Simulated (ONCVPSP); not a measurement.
# Pseudopotential generation for einsteinium: ONCV, LDA (Perdew-Wang 92)

Aim: build the potential from the settings below, then test how well it stands in for the atom: other configurations, scattering, ghost states and the plane-wave cutoff that it needs.

The numbers are computed with ONCVPSP 4.0.1 (LDA (Perdew-Wang 92), scalar-relativistic, spin-unpolarised reference atom).

## 1. Settings

Typed settings, in words:

```json
{
 "element": "einsteinium (Es, Z = 99)",
 "type": "optimised norm-conserving Vanderbilt (ONCV)",
 "frozen core": "[Xe] 4f14 5d10",
 "valence charge": "21",
 "reference configuration": "5f10 6s2 6p6 6d1 7s2",
 "partial waves": "6s+7s: rc 2.00 bohr, ncon 4, nbas 8, qcut 7.2 1/bohr, 2 projectors; 6p: rc 2.20 bohr, ncon 4, nbas 7, qcut 6.3 1/bohr, 2 projectors, debl 1.7 Ha; 6d: rc 3.05 bohr, ncon 4, nbas 9, qcut 6.1 1/bohr, 3 projectors, debl 2.8 Ha; 5f: rc 1.05 bohr, ncon 3, nbas 6, qcut 10.8 1/bohr, 2 projectors, debl 3.6 Ha",
 "local potential": "polynomial inside 0.95 bohr (lpopt 5, dvloc0 -1 Ha)",
 "core correction": "Teter function, fcfact 5.75, rcfact 1.1"
}
```

An earlier all-electron run gives the scale for the radii.

All-electron outer shells of the reference configuration (LDA (PZ), scalar-relativistic, ld1.x):

```tsv
shell	level (eV)	outermost node (bohr)	outermost maximum (bohr)
5d	-136.90	0.38	0.69
6s	-62.44	0.67	1.15
6p	-27.83	0.77	1.41
5f	-9.14	0.38	0.84
7s	-4.97	1.51	3.06
6d	-1.89	0.92	2.18
7p	-1.17	1.97	4.68
```

## 2. The generation run

Es.dat reads:

```
# ATOM AND REFERENCE CONFIGURATION
# atsym  z   nc   nv     iexc    psfile
  Es 99.00   13    5  -001012      upf
#
#   n    l    f
    1    0    2.00
    2    0    2.00
    2    1    6.00
    3    0    2.00
    3    1    6.00
    3    2   10.00
    4    0    2.00
    4    1    6.00
    4    2   10.00
    4    3   14.00
    5    0    2.00
    5    1    6.00
    5    2   10.00
    5    3   10.00
    6    0    2.00
    6    1    6.00
    6    2    1.00
    7    0    2.00
#
# PSEUDOPOTENTIAL AND OPTIMIZATION
# lmax
    3
#
#   l,   rc,      ep,       ncon, nbas, qcut
    0    2.00    0.00    4    8    7.20
    1    2.20    0.00    4    7    6.30
    2    3.05    0.00    4    9    6.10
    3    1.05    0.00    3    6   10.80
#
# LOCAL POTENTIAL
# lloc, lpopt,  rc(5),   dvloc0
    4    5    0.95   -1.00
#
# VANDERBILT-KLEINMAN-BYLANDER PROJECTORs
# l, nproj, debl
    0    2    2.80
    1    2    1.70
    2    3    2.80
    3    2    3.60
#
# MODEL CORE CHARGE
# icmod, fcfact, rcfact
    3    5.75    1.10
#
# LOG DERIVATIVE ANALYSIS
# epsh1, epsh2, depsh
   -4.00    5.00    0.02
#
# OUTPUT GRID
# rlmax, drl
    6.00    0.01
#
# TEST CONFIGURATIONS
# ncnf
    4
# nvcnf
#   n    l    f
    5
    5    3   11.00
    6    0    2.00
    6    1    6.00
    6    2    0.00
    7    0    2.00
#
    5
    5    3   11.00
    6    0    2.00
    6    1    6.00
    6    2    0.00
    7    0    1.00
#
    5
    5    3   11.00
    6    0    2.00
    6    1    6.00
    6    2    0.00
    7    0    0.00
#
    5
    5    3   11.00
    6    0    2.00
    6    1    6.00
    6    2    1.00
    7    0    0.00
#
```

Command:

```console
$ oncvpsp.x < Es.dat > Es.out
```

Output in Es.out (without the consistency checks and plot data):

```text
ONCVPSP  (Optimized Norm-Conservinng Vanderbilt PSeudopotential)
scalar-relativistic version 4.0.1

#   n    l    f        energy (Ha)
    1    0    2.00    -5.1184328E+03
    2    0    2.00    -9.8512178E+02
    2    1    6.00    -7.9385554E+02
    3    0    2.00    -2.5453555E+02
    3    1    6.00    -2.0240950E+02
    3    2   10.00    -1.6258461E+02
    4    0    2.00    -6.7637694E+01
    4    1    6.00    -5.0686004E+01
    4    2   10.00    -3.5530829E+01
    4    3   14.00    -2.0094706E+01
    5    0    2.00    -1.5640999E+01
    5    1    6.00    -1.0205397E+01
    5    2   10.00    -5.0311557E+00
    5    3   10.00    -3.3592822E-01
    6    0    2.00    -2.2947525E+00
    6    1    6.00    -1.0227602E+00
    6    2    1.00    -6.9216414E-02
    7    0    2.00    -1.8235914E-01

Reference configufation results
  iterations    30
  all-electron total energy (Ha)   -3.38144271D+04

Begin loop to  construct optimized pseudo wave functions
and semi-local pseudopoentials for all angular momenta

Calculating optimized projector #   1

 for l=   0

    Fraction of norm inside rc  0.951472
    Optimizing pswf for qcut=   7.21 a_B^-1,  ecut=  25.99 Ha
    Residual kinetic energy error=  1.01D-07 Ha

    Energy error per electron        Cutoff
         Ha          eV             Ha
         0.01000     0.27211       12.96
         0.00100     0.02721       16.62
         0.00010     0.00272       19.56
         0.00001     0.00027       21.92

Calculating optimized projector #   2

 for l=   0

    Fraction of norm inside rc  0.063130
    Optimizing pswf for qcut=   7.21 a_B^-1,  ecut=  25.99 Ha
    Residual kinetic energy error=  1.10D-07 Ha

    Energy error per electron        Cutoff
         Ha          eV             Ha
         0.01000     0.27211       10.45
         0.00100     0.02721       15.20
         0.00010     0.00272       18.77
         0.00001     0.00027       21.65

   Wellstate for l =  1  n =  8
     eigenvalue =   0.6772
     asymptotic potential =   1.1772
     half-point radius =  6.0461

Calculating optimized projector #   1

 for l=   1

    Fraction of norm inside rc  0.868126
    Optimizing pswf for qcut=   6.30 a_B^-1,  ecut=  19.88 Ha
    Residual kinetic energy error=  8.79D-07 Ha

    Energy error per electron        Cutoff
         Ha          eV             Ha
         0.01000     0.27211        5.59
         0.00100     0.02721       12.67
         0.00010     0.00272       15.53
         0.00001     0.00027       17.74

Calculating optimized projector #   2

 for l=   1

    Fraction of norm inside rc  0.070922
    Optimizing pswf for qcut=   6.30 a_B^-1,  ecut=  19.88 Ha
    Residual kinetic energy error=  2.94D-06 Ha

    Energy error per electron        Cutoff
         Ha          eV             Ha
         0.01000     0.27211        4.52
         0.00100     0.02721       12.22
         0.00010     0.00272       15.82
         0.00001     0.00027       18.68

   Wellstate for l =  2  n =  9
     eigenvalue =   2.7308
     asymptotic potential =   3.2308
     half-point radius =  5.0349

   Wellstate for l =  2  n = 11
     eigenvalue =   5.5308
     asymptotic potential =   6.0308
     half-point radius =  5.1798

Calculating optimized projector #   1

 for l=   2

    Fraction of norm inside rc  0.564021
    Optimizing pswf for qcut=   6.10 a_B^-1,  ecut=  18.58 Ha
    Residual kinetic energy error=  4.67D-10 Ha

    Energy error per electron        Cutoff
         Ha          eV             Ha
         0.01000     0.27211        4.69
         0.00100     0.02721        6.87
         0.00010     0.00272        8.87
         0.00001     0.00027       10.80

Calculating optimized projector #   2

 for l=   2

    Fraction of norm inside rc  0.218691
    Optimizing pswf for qcut=   6.10 a_B^-1,  ecut=  18.58 Ha
    Residual kinetic energy error=  1.72D-08 Ha

    Energy error per electron        Cutoff
         Ha          eV             Ha
         0.01000     0.27211        6.39
         0.00100     0.02721        8.66
         0.00010     0.00272       13.20
         0.00001     0.00027       15.49

Calculating optimized projector #   3

 for l=   2

    Fraction of norm inside rc  0.151441
    Optimizing pswf for qcut=   6.10 a_B^-1,  ecut=  18.58 Ha
    Residual kinetic energy error=  2.41D-05 Ha

    Energy error per electron        Cutoff
         Ha          eV             Ha
         0.01000     0.27211        8.73
         0.00100     0.02721       10.09
         0.00010     0.00272       15.65
         0.00001     0.00027       24.31

   Wellstate for l =  3  n =  7
     eigenvalue =   3.2641
     asymptotic potential =   3.7641
     half-point radius =  2.9859

Calculating optimized projector #   1

 for l=   3

    Fraction of norm inside rc  0.535495
    Optimizing pswf for qcut=  10.81 a_B^-1,  ecut=  58.38 Ha
    Residual kinetic energy error=  5.70D-03 Ha

    Energy error per electron        Cutoff
         Ha          eV             Ha
         0.01000     0.27211       55.54
         0.00100     0.02721      128.92
         0.00010     0.00272      207.84

Calculating optimized projector #   2

 for l=   3

    Fraction of norm inside rc  0.057088
    Optimizing pswf for qcut=  10.81 a_B^-1,  ecut=  58.38 Ha
    Residual kinetic energy error=  3.26D-03 Ha

    Energy error per electron        Cutoff
         Ha          eV             Ha
[... 69 lines left out ...]
   -1.690381D-03
   -1.346447D-02   -1.733425D-02   -1.847057D-02   -8.688095D-03
   -4.011473D-03
   -3.814656D-03   -4.861723D-03   -8.687989D-03   -1.531473D-02
   -1.649065D-02
   -2.159486D-03   -1.690355D-03   -4.011141D-03   -1.648761D-02
   -2.147944D-02

rms 2nd derivative error    2.149478E-03

Pseudoatom total energy -143.899041

Diagnostic tests using Vanderbilt-Kleinman-Bylander pseudopotentials
  1 or more projectors used as specified by nproj input data

   l    rcore       rmatch      e in        delta e   norm test  slope test

   0   2.0043948   2.0652525  -2.2947525   0.0000022   1.0002006   1.0001924
   0   2.0043948   2.0652525  -0.1823591   0.0000026   1.0000367   1.0000298

   1   2.2057229   2.2726934  -1.0227602  -0.0000005   1.0001266   1.0001322
   1   2.2057229   2.2726934   0.6772398   0.0000147   1.0002539   1.0002539

   2   3.0650664   3.1581285  -0.0692164  -0.0000000   1.0000155   1.0000162
   2   3.0650664   3.1581285   2.7307836   0.0000017   1.0001441   1.0001441
   2   3.0650664   3.1581285   5.5307836   0.0000996   1.0001690   1.0001690

   3   1.0505128   1.0824086  -0.3359282  -0.0001962   1.0003426   0.9998901
   3   1.0505128   1.0824086   3.2640718   0.0001879   0.9999035   0.9999035

 Testing for bound ghosts
   n   l    E NL Schr. Eq   E Basis Diag.   E Cutoff

       0                      -18.421224     65.89  WARNING - GHOST(-)
   1   0       -2.294750       -2.294746     65.89
   2   0       -0.182356       -0.150298     65.89

       1                       -6.079630     45.96  WARNING - GHOST(-)
   2   1       -1.022761       -1.022741     45.96

   3   2       -0.069216       -0.067707     58.95

       3                      -64.429561    195.16  WARNING - GHOST(-)
   4   3       -0.336124       -0.322690    195.16

 Testing for highly-localized positive-energy ghosts
       l    <radius>/rc     E Basis Diag.   E Cutoff

       2        0.177777        4.747892     58.95  WARNING - GHOST(+)

Test configuration 0

   n   l     f        eae           eps        diff
   1   0  2.0000-5118.43279517
   2   0  2.0000 -985.12177926
   2   1  6.0000 -793.85553926
   3   0  2.0000 -254.53554842
   3   1  6.0000 -202.40949734
   3   2 10.0000 -162.58461227
   4   0  2.0000  -67.63769429
   4   1  6.0000  -50.68600351
   4   2 10.0000  -35.53082851
   4   3 14.0000  -20.09470562
   5   0  2.0000  -15.64099900
   5   1  6.0000  -10.20539700
   5   2 10.0000   -5.03115566
   5   3 10.0000   -0.33592822   -0.33612446   -1.96D-04
   6   0  2.0000   -2.29475254   -2.29475034    2.21D-06
   6   1  6.0000   -1.02276019   -1.02276068   -4.96D-07
   6   2  1.0000   -0.06921641   -0.06921644   -2.68D-08
   7   0  2.0000   -0.18235914   -0.18235650    2.64D-06

    Total energies and differences
      AE_ref= -3.38144271D+04  AE_tst= -3.38144271D+04  dif=  0.00D+00
      PS_ref= -1.43899041D+02  PS_tst= -1.43899041D+02  dif=  1.19D-12
      PSP excitation error= -1.19D-12

Test configuration 1

   n   l     f        eae           eps        diff
   1   0  2.0000-5118.23771949
   2   0  2.0000 -984.91836841
   2   1  6.0000 -793.65252388
   3   0  2.0000 -254.32142091
   3   1  6.0000 -202.19530469
   3   2 10.0000 -162.37093389
   4   0  2.0000  -67.42494779
   4   1  6.0000  -50.47364062
   4   2 10.0000  -35.31850251
   4   3 14.0000  -19.88120105
   5   0  2.0000  -15.43117149
   5   1  6.0000   -9.99907726
   5   2 10.0000   -4.83220847
   5   3 11.0000   -0.17241175   -0.17251823   -1.06D-04
   6   0  2.0000   -2.14799309   -2.14687956    1.11D-03
   6   1  6.0000   -0.90944588   -0.90952047   -7.46D-05
   7   0  2.0000   -0.15492160   -0.15490902    1.26D-05

    Total energies and differences
      AE_ref= -3.38144271D+04  AE_tst= -3.38146339D+04  dif= -2.07D-01
      PS_ref= -1.43899041D+02  PS_tst= -1.44103594D+02  dif= -2.05D-01
      PSP excitation error= -2.23D-03

Test configuration 2

   n   l     f        eae           eps        diff
   1   0  2.0000-5118.48820636
   2   0  2.0000 -985.16791347
   2   1  6.0000 -793.90208101
   3   0  2.0000 -254.57013007
   3   1  6.0000 -202.44400697
   3   2 10.0000 -162.61966152
   4   0  2.0000  -67.67380349
   4   1  6.0000  -50.72252324
   4   2 10.0000  -35.56738120
   4   3 14.0000  -20.12998563
   5   0  2.0000  -15.68016612
   5   1  6.0000  -10.24827940
   5   2 10.0000   -5.08180686
   5   3 11.0000   -0.42254428   -0.42265860   -1.14D-04
   6   0  2.0000   -2.39985156   -2.39860866    1.24D-03
   6   1  6.0000   -1.16051650   -1.16050154    1.50D-05
   7   0  1.0000   -0.35915101   -0.35911113    3.99D-05

    Total energies and differences
      AE_ref= -3.38144271D+04  AE_tst= -3.38143792D+04  dif=  4.79D-02
      PS_ref= -1.43899041D+02  PS_tst= -1.43848740D+02  dif=  5.03D-02
      PSP excitation error= -2.40D-03

Test configuration 3

   n   l     f        eae           eps        diff
   1   0  2.0000-5118.77580127
   2   0  2.0000 -985.45396920
   2   1  6.0000 -794.18815098
   3   0  2.0000 -254.85485059
   3   1  6.0000 -202.72871466
   3   2 10.0000 -162.90440994
   4   0  2.0000  -67.95873135
   4   1  6.0000  -51.00748760
   4   2 10.0000  -35.85233620
   4   3 14.0000  -20.41479350
   5   0  2.0000  -15.96522982
   5   1  6.0000  -10.53363368
   5   2 10.0000   -5.36771429
   5   3 11.0000   -0.70875168   -0.70888996   -1.38D-04
   6   0  2.0000   -2.68863654   -2.68720156    1.43D-03
   6   1  6.0000   -1.44699475   -1.44683751    1.57D-04

    Total energies and differences
      AE_ref= -3.38144271D+04  AE_tst= -3.38139111D+04  dif=  5.16D-01
      PS_ref= -1.43899041D+02  PS_tst= -1.43380299D+02  dif=  5.19D-01
      PSP excitation error= -2.68D-03

Test configuration 4

   n   l     f        eae           eps        diff
   1   0  2.0000-5118.45699637
   2   0  2.0000 -985.13505354
   2   1  6.0000 -793.86920615
   3   0  2.0000 -254.53791699
   3   1  6.0000 -202.41180450
   3   2 10.0000 -162.58727962
   4   0  2.0000  -67.64156561
   4   1  6.0000  -50.69024670
   4   2 10.0000  -35.53505240
   4   3 14.0000  -20.09774086
   5   0  2.0000  -15.64738217
   5   1  6.0000  -10.21518703
   5   2 10.0000   -5.04803637
   5   3 11.0000   -0.38798726   -0.38820512   -2.18D-04
   6   0  2.0000   -2.36330693   -2.36163878    1.67D-03
   6   1  6.0000   -1.12628826   -1.12547581    8.12D-04
   6   2  1.0000   -0.22264216   -0.22293675   -2.95D-04

    Total energies and differences
      AE_ref= -3.38144271D+04  AE_tst= -3.38142617D+04  dif=  1.65D-01
      PS_ref= -1.43899041D+02  PS_tst= -1.43731792D+02  dif=  1.67D-01
      PSP excitation error= -1.82D-03
```

Wall time 7 s (1 thread, shared host).

Partial waves on a coarse radial grid (AE all-electron, PS pseudo):

| r (bohr) | 5f AE | 5f PS | 6p AE | 6p PS |
| --- | --- | --- | --- | --- |
| 0.152 | -0.4584 | 0.0108 | -0.0051 | 0.0202 |
| 0.305 | -0.3123 | 0.1343 | 0.1880 | 0.0812 |
| 0.458 | 0.3565 | 0.4579 | -0.4101 | 0.1816 |
| 0.610 | 0.8235 | 0.8497 | -0.4202 | 0.3137 |
| 0.762 | 1.0090 | 1.0662 | -0.0305 | 0.4651 |
| 0.915 | 1.0161 | 1.0357 | 0.3986 | 0.6185 |
| 1.068 | 0.9370 | 0.9367 | 0.7078 | 0.7517 |
| 1.220 | 0.8280 | 0.8277 | 0.8759 | 0.8460 |
| 1.372 | 0.7154 | 0.7151 | 0.9335 | 0.8915 |
| 1.525 | 0.6101 | 0.6098 | 0.9166 | 0.8875 |
| 1.678 | 0.5172 | 0.5170 | 0.8552 | 0.8415 |
| 1.830 | 0.4378 | 0.4376 | 0.7719 | 0.7677 |
| 1.982 | 0.3705 | 0.3703 | 0.6805 | 0.6799 |
| 2.135 | 0.3133 | 0.3131 | 0.5893 | 0.5892 |
| 2.288 | 0.2653 | 0.2652 | 0.5038 | 0.5037 |
| 2.440 | 0.2254 | 0.2252 | 0.4270 | 0.4269 |
| 2.592 | 0.1918 | 0.1917 | 0.3592 | 0.3592 |
| 2.745 | 0.1634 | 0.1633 | 0.3001 | 0.3001 |
| 2.898 | 0.1395 | 0.1394 | 0.2495 | 0.2495 |
| 3.050 | 0.1195 | 0.1194 | 0.2069 | 0.2069 |
| 3.202 | 0.1025 | 0.1025 | 0.1710 | 0.1710 |
| 3.355 | 0.0880 | 0.0880 | 0.1408 | 0.1408 |
| 3.508 | 0.0757 | 0.0757 | 0.1157 | 0.1157 |
| 3.660 | 0.0653 | 0.0653 | 0.0950 | 0.0950 |
| 3.812 | 0.0564 | 0.0564 | 0.0778 | 0.0778 |
| 3.965 | 0.0487 | 0.0487 | 0.0636 | 0.0636 |

Densities times 4π (e/bohr³); a dash where the program caps the true core:

| r (bohr) | pseudo valence | true core | model core |
| --- | --- | --- | --- |
| 0.152 | 0.4374 | – | 91.88 |
| 0.458 | 11.97 | – | 52.11 |
| 0.762 | 23.87 | 52.08 | 15.74 |
| 1.068 | 12.61 | 6.912 | 2.016 |
| 1.372 | 6.296 | 0.7642 | 0.04966 |
| 1.678 | 2.902 | 0.08212 | 0.001924 |
| 1.982 | 1.293 | 0.009113 | 0.0001101 |
| 2.288 | 0.6034 | 0.001024 | 9.067e-05 |
| 2.592 | 0.3179 | 0.0001193 | 1.953e-07 |
| 2.898 | 0.188 | 1.403e-05 | 6.133e-06 |
| 3.202 | 0.1217 | 1.708e-06 | 0 |
| 3.508 | 0.0826 | 2e-07 | 0 |
| 3.812 | 0.05745 | 0 | 0 |

## 3. Transferability, from the output's test configurations

Excitation and ionisation energies from 5f10 6s2 6p6 6d1 7s2, with the error of the potential.

| valence configuration | charge | ΔE all-electron (eV) | error AE − PS (meV) |
| --- | --- | --- | --- |
| 5f11 6s2 6p6 6d0 7s2 | 0 | -5.627 | -61 |
| 5f11 6s2 6p6 6d0 7s1 | +1 | 1.303 | -65 |
| 5f11 6s2 6p6 6d0 7s0 | +2 | 14.043 | -73 |
| 5f11 6s2 6p6 6d1 7s0 | +1 | 4.502 | -50 |

## 4. Scattering by logarithmic derivatives

Taken from the files of the generation run. The phase is arctan(r·R′/R) of the radial function R, unwrapped, with energies in Ha. A pole is an energy at which the radial function vanishes at the test radius. The pseudo phase is shifted by a multiple of π to meet the all-electron one at the reference energy. Levels narrower than the energy grid can be missing from the poles. The last column is the largest difference on the grid between −0.5 and +0.5 Ha.

| channel | radius (bohr) | reference (Ha) | poles AE | poles PS | window around the reference with phases within 0.05 rad (Ha) | largest difference near zero (rad) |
| --- | --- | --- | --- | --- | --- | --- |
| s | 2.03 | -0.18 | -1.98, 4.88 | -1.98, 4.71 | the whole range | 0.000 |
| p | 2.23 | -1.02 | -0.55 | -0.55, 4.98 | the whole range | 0.000 |
| d | 3.10 | -0.07 | 0.30, 2.88 | 0.29, 2.88 | below 4.7 | 0.000 |
| f | 1.06 | -0.34 | 3.64 | 3.64 | the whole range | 0.000 |

Phases (rad) along the scan:

| E (Ha) | d AE | d PS | f AE | f PS |
| --- | --- | --- | --- | --- |
| -3.98 | 1.440 | 1.440 | 0.849 | 0.858 |
| -3.50 | 1.430 | 1.430 | 0.723 | 0.731 |
| -3.02 | 1.417 | 1.417 | 0.544 | 0.552 |
| -2.54 | 1.400 | 1.400 | 0.292 | 0.298 |
| -2.06 | 1.376 | 1.376 | -0.040 | -0.036 |
| -1.58 | 1.339 | 1.339 | -0.402 | -0.400 |
| -1.10 | 1.270 | 1.270 | -0.714 | -0.714 |
| -0.62 | 1.071 | 1.071 | -0.945 | -0.945 |
| -0.14 | -0.742 | -0.742 | -1.109 | -1.109 |
| 0.34 | -1.599 | -1.599 | -1.225 | -1.225 |
| 0.82 | -1.909 | -1.910 | -1.312 | -1.312 |
| 1.30 | -3.551 | -3.555 | -1.378 | -1.378 |
| 1.78 | -4.464 | -4.464 | -1.431 | -1.431 |
| 2.26 | -4.620 | -4.620 | -1.475 | -1.475 |
| 2.74 | -4.695 | -4.695 | -1.512 | -1.512 |
| 3.22 | -4.754 | -4.754 | -1.545 | -1.545 |
| 3.70 | -4.828 | -4.828 | -1.575 | -1.574 |
| 4.18 | -5.002 | -5.003 | -1.602 | -1.601 |
| 4.66 | -6.609 | -6.642 | -1.627 | -1.627 |

## 5. Convergence and ghost test

Read off the output, the cutoffs (Ha) at which the residual kinetic energy of the hardest occupied pseudo-wave falls to 1 and 0.1 mHa per electron: 129 Ha and 208 Ha.

The program's own ghost test: GHOST(-) flagged for s at -501.3 eV, p at -165.4 eV, f at -1753.2 eV; GHOST(+) flagged for d at 129.2 eV.

Cutoff (Ha) at which the first wave of each channel reaches a given error (Ha per electron):

| error | s | p | d | f |
| --- | --- | --- | --- | --- |
| 1.0e-02 | 13.0 | 5.6 | 4.7 | 55.5 |
| 3.2e-03 | 14.9 | 10.4 | 5.8 | 65.4 |
| 1.0e-03 | 16.6 | 12.7 | 6.9 | 128.9 |
| 3.2e-04 | 18.2 | 14.2 | 7.9 | 150.9 |
| 1.0e-04 | 19.6 | 15.5 | 8.9 | 207.8 |

## 6. What came out

```
                                                quantity                                               value
  cutoffs for 1 and 0.1 mHa per electron, occupied waves                                   129 Ha and 208 Ha
                                            bound ghosts  s at -501.27 eV, p at -165.44 eV, f at -1753.22 eV
                                          GHOST(+) flags                                         d at 129 eV
                            largest test error (AE − PS)                   -73 meV, for 5f11 6s2 6p6 6d0 7s0
largest phase difference near zero energy, channels read                                           0.000 rad
 rms error of d²Exc/dn², without and with the model core                                   4.01 and 2.15 mHa
```

A bound ghost (s, p, f) makes it unfit for use: electrons can fall into a state that the atom doesn't have. The worst unpolarised test, 5f11 6s2 6p6 6d0 7s0, is off by 73 meV on 14.0 eV; by total energies transferability rates as fair. The potential is very hard: the looser tolerance needs 129 Ha. At the looser tolerance the 5f wave is the slowest; 6s needs 17 Ha. Near zero energy the phases of the channels with partial waves agree within 0.001 rad. The program also flags highly localised states, GHOST(+) (d). These are tests on the free atom; a crystal test is still owed.
